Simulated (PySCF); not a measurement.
**One shape, several levels: GeSiH4O (SMILES [SiH3][O][GeH])**

Aim: a comparison of 5 runs (BP86/3-21G, PBE0/def2-SVP, BP86/pcseg-2, MP2/STO-3G, MP2/6-31G) of GeSiH4O. Input form: a Python script.

The calculation is run with PySCF 2.14.0.

**1. The system as given**

GeSiH4O: 7 atoms, total charge 0, spin state singlet. SMILES: `[SiH3][O][GeH]`. The shape is that of a PBE0-D4/def2-TZVP optimisation. This is one conformer, not always the lowest.

Bond lengths: Si1–O2 1.643 Å, O2–Ge3 1.789 Å, Si1–H4 1.490 Å, Si1–H5 1.485 Å, Si1–H6 1.485 Å, Ge3–H7 1.605 Å. Angles: Si1–O2–Ge3 134.1°, O2–Si1–H4 110.8°, O2–Si1–H5 109.3°, O2–Si1–H6 109.3°, O2–Ge3–H7 93.5°, H4–Si1–H5 109.1°, H4–Si1–H6 109.1°, H5–Si1–H6 109.4°.

**2. Energy and gradient at BP86/3-21G (run 1)**

File calc.py:

```python
# [SiH3][O][GeH]
import pyscf.grad
from pyscf import gto, dft

mol = gto.M(
    atom='''
Si    -1.401610     1.230023    -0.560304
O      1.008169    -0.263239     0.706191
Ge     2.383701    -3.318737     0.253601
H     -2.663002    -0.373410    -2.501619
H     -0.493030     3.592936    -1.771618
H     -3.255053     1.867238     1.448286
H      4.536854    -2.863124     2.339481
''',
    charge=0,
    verbose=4,
    unit='bohr',
    basis='3-21g',
    max_memory=1860,
)

ks = dft.RKS(mol, xc='bp86')
ks.grids.level = 5
ks.conv_tol = 1e-10
ks.kernel()
if not ks.converged:
    ks = ks.newton().run(ks.mo_coeff, ks.mo_occ)

e_final = ks.e_tot
print('E(%s) = %.9f' % ('BP86', e_final))
grad = ks.Gradients().kernel()
ks.analyze()
```

Command:

```
$ OMP_NUM_THREADS=1 python calc.py
```

Log:

```text
PySCF version 2.14.0

[... 98 lines left out ...]
Two-electron Energy =                 1190.651743773211820
[... 7 lines left out ...]
MO #4   energy= -43.4249391884204  occ= 2
[... 5 lines left out ...]
MO #10  energy= -4.08973557088972  occ= 2
[... 5 lines left out ...]
MO #16  energy= -0.97792002980722  occ= 2
[... 5 lines left out ...]
MO #22  energy= -0.526883774520851 occ= 2
[... 5 lines left out ...]
MO #28  energy= -0.273975845661305 occ= 2
[... 5 lines left out ...]
MO #34  energy= 0.0750338452898318 occ= 0
[... 5 lines left out ...]
MO #40  energy= 0.270255436479106  occ= 0
[... 5 lines left out ...]
MO #46  energy= 1.02268684567845   occ= 0
[... 5 lines left out ...]
MO #52  energy= 2.60878731810991   occ= 0
[... 23 lines left out ...]
pop of  1 O 3pz           0.00155
pop of  2 Ge 1s           2.00000
pop of  2 Ge 2s           1.99997
pop of  2 Ge 3s           1.99953
pop of  2 Ge 4s           1.74901
pop of  2 Ge 5s           0.01555
pop of  2 Ge 2px          1.99998
pop of  2 Ge 2py          1.99997
pop of  2 Ge 2pz          1.99998
pop of  2 Ge 3px          1.99956
pop of  2 Ge 3py          1.99957
pop of  2 Ge 3pz          1.99958
pop of  2 Ge 4px          0.59533
pop of  2 Ge 4py          0.59937
pop of  2 Ge 4pz          0.68978
pop of  2 Ge 5px          0.00384
pop of  2 Ge 5py          0.00302
pop of  2 Ge 5pz          0.00298
pop of  2 Ge 3dxy         1.99498
pop of  2 Ge 3dyz         1.99832
pop of  2 Ge 3dz^2        1.99744
pop of  2 Ge 3dxz         1.99539
pop of  2 Ge 3dx2-y2      1.99602
pop of  3 H 1s            1.09282
pop of  3 H 2s            0.00447
pop of  4 H 1s            1.07898
pop of  4 H 2s            0.00348
pop of  5 H 1s            1.07900
pop of  5 H 2s            0.00348
pop of  6 H 1s            1.10183
pop of  6 H 2s            0.00201
 ** Mulliken atomic charges  **
charge of    0Si =      0.56660
charge of    1O =     -0.56136
charge of    2Ge =      0.36083
charge of    3H =     -0.09728
charge of    4H =     -0.08246
charge of    5H =     -0.08248
charge of    6H =     -0.10384
Dipole moment(X, Y, Z, Debye): -0.29493, -0.24209, -0.38125
```

Wall time 12 s (1 thread of Arm Neoverse V2, shared host); peak memory 0.54 GiB.

**3. Energy and forces at PBE0/def2-SVP (run 2)**

File calc.py:

```python
import pyscf.grad
from pyscf import gto, dft

mol = gto.Mole()
mol.atom = '''
Si  -0.741700   0.650900  -0.296500
O    0.533500  -0.139300   0.373700
Ge   1.261400  -1.756200   0.134200
H   -1.409200  -0.197600  -1.323800
H   -0.260900   1.901300  -0.937500
H   -1.722500   0.988100   0.766400
H    2.400800  -1.515100   1.238000
'''
mol.basis = 'def2-svp'
mol.charge = 0
mol.max_memory = 1860
mol.verbose = 4
mol.build()

mf = dft.RKS(mol)
mf.xc = 'pbe0'
mf.conv_tol = 1e-10
mf.grids.level = 5
mf.kernel()
if not mf.converged:
    mf = mf.newton().run(mf.mo_coeff, mf.mo_occ)

etot = mf.e_tot
print(f'total energy: {etot:.8f} hartree')
grad = mf.Gradients().kernel()
dip = mf.dip_moment()
pop, q = mf.mulliken_pop()
```

Command:

```
$ OMP_NUM_THREADS=1 python calc.py
```

Log:

```text
PySCF version 2.14.0

[... 74 lines left out ...]
converged SCF energy = -2443.2588942335
total energy: -2443.25889423 hartree
[... 14 lines left out ...]
Dipole moment(X, Y, Z, Debye): -0.01605, -0.69784, -0.38583
[... 53 lines left out ...]
pop of  2 Ge 3dxz         1.61933
pop of  2 Ge 3dx2-y2      1.62139
pop of  2 Ge 4dxy         0.36319
pop of  2 Ge 4dyz         0.36214
pop of  2 Ge 4dz^2        0.36305
pop of  2 Ge 4dxz         0.36310
pop of  2 Ge 4dx2-y2      0.36288
pop of  2 Ge 5dxy         0.03860
pop of  2 Ge 5dyz         0.04394
pop of  2 Ge 5dz^2        0.02708
pop of  2 Ge 5dxz         0.04730
pop of  2 Ge 5dx2-y2      0.05355
pop of  3 H 1s            0.73874
pop of  3 H 2s            0.35677
pop of  3 H 2px           0.00221
pop of  3 H 2py           0.00296
pop of  3 H 2pz           0.00424
pop of  4 H 1s            0.73890
pop of  4 H 2s            0.35088
pop of  4 H 2px           0.00130
pop of  4 H 2py           0.00593
pop of  4 H 2pz           0.00218
pop of  5 H 1s            0.73892
pop of  5 H 2s            0.35087
pop of  5 H 2px           0.00383
pop of  5 H 2py           0.00123
pop of  5 H 2pz           0.00436
pop of  6 H 1s            0.71067
pop of  6 H 2s            0.40772
pop of  6 H 2px           0.00360
pop of  6 H 2py           0.00094
pop of  6 H 2pz           0.00386
 ** Mulliken atomic charges  **
charge of    0Si =      0.56942
charge of    1O =     -0.59719
charge of    2Ge =      0.45790
charge of    3H =     -0.10493
charge of    4H =     -0.09920
charge of    5H =     -0.09921
charge of    6H =     -0.12679
```

Wall time 21 s (1 thread of Arm Neoverse V2, shared host); peak memory 0.82 GiB.

Runs 3 to 4 aren't shown in full; the table further down has their settings and results.

**4. Energy and forces at MP2/6-31G (run 5)**

File start.xyz:

```xyz
7

Si    -0.741700     0.650900    -0.296500
O      0.533500    -0.139300     0.373700
Ge     1.261400    -1.756200     0.134200
H     -1.409200    -0.197600    -1.323800
H     -0.260900     1.901300    -0.937500
H     -1.722500     0.988100     0.766400
H      2.400800    -1.515100     1.238000
```

File input.py:

```python
# [SiH3][O][GeH]
from pyscf import gto, mp

molecule = gto.M(
    atom='start.xyz',
    spin=0,
    verbose=4,
    max_memory=1860,
    basis='6-31g',
)

mf = molecule.RHF()
mf.conv_tol = 1e-10
mf.kernel()
if not mf.converged:
    mf = mf.newton().run(mf.mo_coeff, mf.mo_occ)

pt = mp.MP2(mf, frozen=15).run()
energy = pt.e_tot
print('E(%s) = %.9f' % ('MP2', energy))
grad = pt.nuc_grad_method().kernel()
dip = mf.dip_moment()
pop, q = mf.mulliken_pop()
```

Command:

```
$ OMP_NUM_THREADS=1 python input.py
```

Log:

```text
PySCF version 2.14.0

[... 61 lines left out ...]
converged SCF energy = -2441.07454908104
[... 19 lines left out ...]
Dipole moment(X, Y, Z, Debye): -0.29102, -0.97192, -0.76751
[... 26 lines left out ...]
pop of  2 Ge 4s           1.40776
pop of  2 Ge 5s           0.35888
pop of  2 Ge 2px          1.99979
pop of  2 Ge 2py          1.99979
pop of  2 Ge 2pz          1.99980
pop of  2 Ge 3px          1.99645
pop of  2 Ge 3py          1.99687
pop of  2 Ge 3pz          1.99656
pop of  2 Ge 4px          0.38459
pop of  2 Ge 4py          0.41563
pop of  2 Ge 4pz          0.45156
pop of  2 Ge 5px          0.04999
pop of  2 Ge 5py          0.04794
pop of  2 Ge 5pz          0.10218
pop of  2 Ge 3dxy         1.38451
pop of  2 Ge 3dyz         1.38516
pop of  2 Ge 3dz^2        1.38494
pop of  2 Ge 3dxz         1.38363
pop of  2 Ge 3dx2-y2      1.38521
pop of  2 Ge 4dxy         0.61247
pop of  2 Ge 4dyz         0.61339
pop of  2 Ge 4dz^2        0.61359
pop of  2 Ge 4dxz         0.61484
pop of  2 Ge 4dx2-y2      0.61262
pop of  3 H 1s            0.50850
pop of  3 H 2s            0.71971
pop of  4 H 1s            0.50920
pop of  4 H 2s            0.70279
pop of  5 H 1s            0.50922
pop of  5 H 2s            0.70280
pop of  6 H 1s            0.48512
pop of  6 H 2s            0.75121
 ** Mulliken atomic charges  **
charge of    0Si =      1.23012
charge of    1O =     -1.14350
charge of    2Ge =      0.80193
charge of    3H =     -0.22821
charge of    4H =     -0.21199
charge of    5H =     -0.21202
charge of    6H =     -0.23633
```

Wall time 7.5 s (1 thread of Arm Neoverse V2, shared host); peak memory 0.29 GiB.

**5. The series**

```
run          level  integration grid  frozen core orbitals   energy (Eh)  dipole moment (D) of the reference  HOMO energy (eV)  LUMO energy (eV)  wall time
  1     BP86/3-21G                 5                     –  -2432.394138                                0.54             -5.43             -3.10       12 s
  2  PBE0/def2-SVP                 5                     –  -2443.258894                                0.80             -6.77             -2.46       21 s
  3   BP86/pcseg-2                 5                     –  -2444.547047                                0.76             -5.86             -3.49    1.8 min
  4     MP2/STO-3G                 –                    15  -2413.627168                                0.49             -5.94              5.34      1.9 s
  5      MP2/6-31G                 –                    15  -2441.450740                                1.27             -9.19              0.53      7.5 s
```

**6. Summary of results**

| quantity | value |
| --- | --- |
| run 5: total energy | -2441.45074 Eh |
| run 5: dipole moment (Hartree–Fock density) | 1.27 D |
| run 5: HOMO energy (Hartree–Fock orbitals) | -9.19 eV |
| run 5: LUMO energy (Hartree–Fock orbitals) | 0.53 eV |
| run 5: HOMO–LUMO gap (Hartree–Fock orbitals) | 9.71 eV |
| run 5: correlation energy (15 core orbitals frozen) | -376.2 mEh |
| run 5: largest force on an atom | 2.725 eV/Å |

**Reading.** Over runs 1, 2, 3 the dipole moment (its size) runs from 0.54 D (BP86/3-21G) to 0.80 D (PBE0/def2-SVP). The two ends differ in method and basis. Over runs 1, 2, 3 the HOMO–LUMO gap runs from 2.33 eV (BP86/3-21G) to 4.31 eV (PBE0/def2-SVP). Totals of different functionals can't be ranked against each other. In run 4 the basis is minimal, so the values are rough. All runs together took 2.5 min, the longest 1.8 min.
